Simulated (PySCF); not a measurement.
# wB97X-V/STO-6G run of GeHBr (SMILES [GeH][Br])

What is the vertical singlet–triplet gap of GeHBr at wB97X-V/STO-6G? 

The results are computed with PySCF 2.14.0.

12 further runs of the same task are left out: 3 that didn't finish, 9 set aside as unsound or not needed.

## (1) The structure to begin with

GeHBr: 3 atoms, total charge 0, spin state singlet. SMILES: `[GeH][Br]`. Geometry: relaxed at PBE0-D4/def2-TZVP.

Bond lengths: Ge1–Br2 2.339 Å, Ge1–H3 1.598 Å. Angles: Br2–Ge1–H3 93.3°.

## (2) The energy at wB97X-V/STO-6G

File calc.py:

```python
from pyscf import gto, dft

molecule = gto.M(
    atom='''
Ge     0.679168    -1.624975     0.177634
Br     1.272920     2.678120     0.993807
H     -1.972874    -1.175788    -1.196575
''',
    spin=0,
    basis='sto-6g',
    unit='bohr',
    max_memory=1860,
    verbose=3,
)

mf = dft.RKS(molecule, xc='wb97x-v')
mf.grids.level = 5
mf.nlcgrids.level = 1
mf.conv_tol = 1e-10
mf.kernel()
if not mf.converged:
    mf = mf.newton().run(mf.mo_coeff, mf.mo_occ)

energy = mf.e_tot
print('Final energy', energy)
```

On the command line:

```console
OMP_NUM_THREADS=1 python calc.py
```

The program printed:

```text
converged SCF energy = -4626.90297805215
Final energy -4626.902978052152
```

It took 46 s on 1 thread of Arm Neoverse V1, shared host; peak memory 0.25 GiB.

## (3) The triplet, same level

File job.py:

```python
from pyscf import gto, dft

molecule = gto.Mole()
molecule.atom = '''
Ge     0.679168    -1.624975     0.177634
Br     1.272920     2.678120     0.993807
H     -1.972874    -1.175788    -1.196575
'''
molecule.basis = 'sto-6g'
molecule.verbose = 3
molecule.unit = 'bohr'
molecule.spin = 2
molecule.max_memory = 1860
molecule.build()

myscf = dft.UKS(molecule, xc='wb97x-v')
myscf.grids.level = 5
myscf.nlcgrids.level = 1
myscf.conv_tol = 1e-10
myscf.kernel()
if not myscf.converged:
    myscf = myscf.newton().run(myscf.mo_coeff, myscf.mo_occ)

e_final = myscf.e_tot
print(f'total energy: {e_final:.8f} hartree')
```

On the command line:

```console
OMP_NUM_THREADS=1 python job.py
```

The program printed:

```text
WARN: HOMO -0.387947938469467 >= LUMO -0.543869687447163

converged SCF energy = -4626.85086365369  <S^2> = 2.0020575  2S+1 = 3.0013713
total energy: -4626.85086365 hartree
```

Wall time 62 s (1 thread of Arm Neoverse V1, shared host); peak memory 0.26 GiB.

## (4) What came out

At wB97X-V/STO-6G:

| quantity | value |
| --- | --- |
| singlet: total energy | -4626.90298 Eh |
| singlet: dipole moment | 1.63 D |
| singlet: HOMO energy | -6.30 eV |
| singlet: LUMO energy | 2.17 eV |
| singlet: HOMO–LUMO gap | 8.46 eV |
| triplet: total energy | -4626.85086 Eh |
| triplet: dipole moment | 1.94 D |
| triplet: HOMO energy (highest over α and β) | -5.24 eV |
| triplet: LUMO energy (lowest over α and β) | 0.33 eV |
| triplet: ⟨S²⟩ | 2.002 |
| vertical energy of the triplet above the singlet | 1.418 eV |

What this shows: At this shape the triplet lies 1.42 eV (137 kJ/mol) above the singlet. In a minimal basis such a difference can be off by several eV, whatever the method.
